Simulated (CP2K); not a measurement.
**InH5Se (SMILES [SeH2+][InH3-]) at PM3**

Aim: the vertical electron affinity of InH5Se at PM3, from 2 runs. 

The calculation is run with CP2K 2026.2.

### Step 1. Starting point

The species is InH5Se (7 atoms), meant as a singlet with charge 0. As SMILES, `[SeH2+][InH3-]`. Geometry: a GFN2-xTB relaxation, a rough one for these elements and not checked as a minimum.

Bond lengths: Se1–In2 2.856 Å, Se1–H3 1.447 Å, Se1–H4 1.448 Å, In2–H5 1.696 Å, In2–H6 1.689 Å, In2–H7 1.696 Å. Angles: Se1–In2–H5 94.0°, Se1–In2–H6 99.9°, Se1–In2–H7 94.1°, In2–Se1–H3 96.0°, In2–Se1–H4 95.7°, H5–In2–H6 119.3°, H5–In2–H7 118.2°, H6–In2–H7 119.3°, H3–Se1–H4 90.7°.

### Step 2. The energy at PM3

Input file molecule.inp:

```
&GLOBAL
 PROJECT molecule
 RUN_TYPE ENERGY
 PRINT_LEVEL MEDIUM
&END

&FORCE_EVAL
 METHOD Quickstep
 &DFT
  CHARGE 0
  MULTIPLICITY 1
  &QS
   METHOD PM3
   EPS_DEFAULT 1.0E-10
   &SE
    &COULOMB
     CUTOFF [angstrom] 50
     RC_RANGE [angstrom] 0
    &END
    &EXCHANGE
     CUTOFF [angstrom] 50
     RC_RANGE [angstrom] 0
    &END
   &END
  &END
  &POISSON
   PERIODIC NONE
   POISSON_SOLVER ANALYTIC
  &END
  &SCF
   SCF_GUESS ATOMIC
   EPS_SCF 1.0E-07
   MAX_SCF 40
   &OT ON
    MINIMIZER DIIS
    PRECONDITIONER FULL_SINGLE_INVERSE
   &END
   &OUTER_SCF
    EPS_SCF 1.0E-07
    MAX_SCF 10
   &END
  &END
  &PRINT
   &MOMENTS
    PERIODIC F
    REFERENCE COM
    MAX_MOMENT 1
   &END
   &MO_CUBES
    NLUMO 5
    NHOMO -1
    WRITE_CUBE F
   &END
   &HIRSHFELD OFF
   &END
  &END
 &END
 &SUBSYS
  &CELL
   ABC [angstrom] 11.2 12.3 10.8
   PERIODIC NONE
  &END
  &COORD
   Se    -0.997300    -1.277900     0.483110
   In     0.448450     1.141660     0.024340
   H      0.157960    -2.149720     0.464290
   H     -1.253510    -1.558730    -0.913880
   H     -0.052240     1.272670    -1.591100
   H     -0.263450     2.131850     1.192280
   H      1.960080     0.440180     0.340960
  &END
  &TOPOLOGY
   &CENTER_COORDINATES
   &END
  &END
 &END
&END
```

On the command line:

```
$ OMP_NUM_THREADS=1 cp2k.psmp -i molecule.inp > molecule.out 2>&1
```

The log of the run, shortened:

```text
CP2K| version string:                                       CP2K version 2026.2
[...]
 GLOBAL| Method name                                                        CP2K
[...]
 GLOBAL| Run type                                                         ENERGY
[...]
                             - Atoms:                                          7
[...]
                             - Spherical basis functions:                     13
[...]
 Number of electrons:                                                         14
[...]
     1 OT DIIS     0.80E-01    0.0     0.24551257       -10.1277393394 -1.01E+01
[...]
    14 OT DIIS     0.80E-01    0.0     0.00000004       -11.9429638772 -3.14E-13
  *** SCF run converged in    14 steps ***
  Core-core repulsion energy [eV]:                            356.36032726878307
  Core Hamiltonian energy [eV]:                              -467.40662855711201
  Two-electron integral energy [eV]:                         -427.87654631775570
  Electronic energy [eV]:                                    -681.34490171598986
  Total energy [eV]:                                         -324.98457444720680
  Atomic reference energy [eV]:                               326.28303392061400
  Heat of formation [kcal/mol]:                                29.94318916668270
[...]
 SE_DIPOLE| Moment [Debye]          1.90265122       5.30908335       0.29758792
 SE_DIPOLE| Derivative [a.u.]       0.00000000       0.00000000       0.00000000
 *** WARNING in qs_scf_post_se.F:140 :: Printing of MO cube files not ***
 *** implemented for Semi-Empirical method.                           ***
 ENERGY| Total FORCE_EVAL ( QS ) energy [hartree]            -11.942963877190142
[...]
```

Wall time 0.64 s (1 thread of Arm Neoverse V1, shared host).

### Step 3. The doublet anion

Input file gas.inp:

```
&GLOBAL
 PROJECT gas
 RUN_TYPE ENERGY
 PRINT_LEVEL MEDIUM
&END GLOBAL
&FORCE_EVAL
 METHOD QS
 &DFT
  CHARGE -1
  MULTIPLICITY 2
  UKS T
  &QS
   METHOD PM3
   EPS_DEFAULT 1.0E-10
   &SE
    &COULOMB
     CUTOFF [angstrom] 50
     RC_RANGE [angstrom] 0
    &END COULOMB
    &EXCHANGE
     CUTOFF [angstrom] 50
     RC_RANGE [angstrom] 0
    &END EXCHANGE
   &END SE
  &END QS
  ! isolated system
  &POISSON
   PERIODIC NONE
   POISSON_SOLVER ANALYTIC
  &END POISSON
  ! SCF settings
  &SCF
   SCF_GUESS ATOMIC
   EPS_SCF 1.0E-07
   MAX_SCF 30
   &OT
    MINIMIZER CG
    PRECONDITIONER FULL_ALL
   &END OT
   &OUTER_SCF
    EPS_SCF 1.0E-07
    MAX_SCF 5
   &END OUTER_SCF
  &END SCF
  ! extra output
  &PRINT
   &MOMENTS
    PERIODIC F
    REFERENCE COM
    MAX_MOMENT 1
   &END MOMENTS
   &MO_CUBES
    NLUMO 1
    NHOMO -1
    WRITE_CUBE F
   &END MO_CUBES
   &HIRSHFELD OFF
   &END HIRSHFELD
  &END PRINT
 &END DFT
 ! structure
 &SUBSYS
  ! vacuum box
  &CELL
   ABC 11.2 12.3 10.8
   PERIODIC NONE
  &END CELL
  &COORD
   Se    -0.997300    -1.277900     0.483110
   In     0.448450     1.141660     0.024340
   H      0.157960    -2.149720     0.464290
   H     -1.253510    -1.558730    -0.913880
   H     -0.052240     1.272670    -1.591100
   H     -0.263450     2.131850     1.192280
   H      1.960080     0.440180     0.340960
  &END COORD
  &TOPOLOGY
   &CENTER_COORDINATES
   &END CENTER_COORDINATES
  &END TOPOLOGY
 &END SUBSYS
&END FORCE_EVAL
```

On the command line:

```
$ OMP_NUM_THREADS=1 cp2k.psmp gas.inp > gas.out
```

The log of the run, shortened:

```text
CP2K| version string:                                       CP2K version 2026.2
[...]
 GLOBAL| Method name                                                        CP2K
[...]
 GLOBAL| Run type                                                         ENERGY
[...]
                             - Atoms:                                          7
[...]
                             - Spherical basis functions:                     13
[...]
 Number of electrons:                                                          8
[...]
     1 OT CG       0.15E+00    0.0     0.11816272       -10.3708425305 -1.04E+01
[...]
    15 OT CG       0.96E+00    0.0     0.00000005       -12.0843508266 -3.50E-12
  *** SCF run converged in    15 steps ***
  Core-core repulsion energy [eV]:                            356.36032726878307
  Core Hamiltonian energy [eV]:                              -491.58067054984070
  Two-electron integral energy [eV]:                         -387.22313143554931
  Electronic energy [eV]:                                    -685.19223626761539
  Total energy [eV]:                                         -328.83190899883232
  Atomic reference energy [eV]:                               326.28303392061400
  Heat of formation [kcal/mol]:                               -58.77846031579435
[...]
 SE_DIPOLE| Moment [Debye]          2.95670719       6.79257860      -0.14820850
 SE_DIPOLE| Derivative [a.u.]       0.00000000       0.00000000       0.00000000
 *** WARNING in qs_scf_post_se.F:140 :: Printing of MO cube files not ***
 *** implemented for Semi-Empirical method.                           ***
 ENERGY| Total FORCE_EVAL ( QS ) energy [hartree]            -12.084350826560543
[...]
```

Run time: 1.2 s. Hardware: 1 thread of Arm Neoverse V1, shared host.

### Step 4. Results

At PM3:

| quantity | value |
| --- | --- |
| singlet InH5Se: total energy | -11.94296 Eh |
| singlet InH5Se: dipole moment | 5.65 D |
| singlet InH5Se: heat of formation | 29.9 kcal/mol |
| doublet anion: total energy | -12.08435 Eh |
| doublet anion: heat of formation | -58.8 kcal/mol |
| vertical electron affinity (to the doublet anion) | 3.847 eV |

What this shows: At fixed nuclei the extra electron is bound by 3.85 eV (371 kJ/mol). A minimal valence basis can't be trusted even for the sign of an electron affinity. Mulliken charges (doublet anion) run from -1.27 on In2 to +0.13 on Se1.
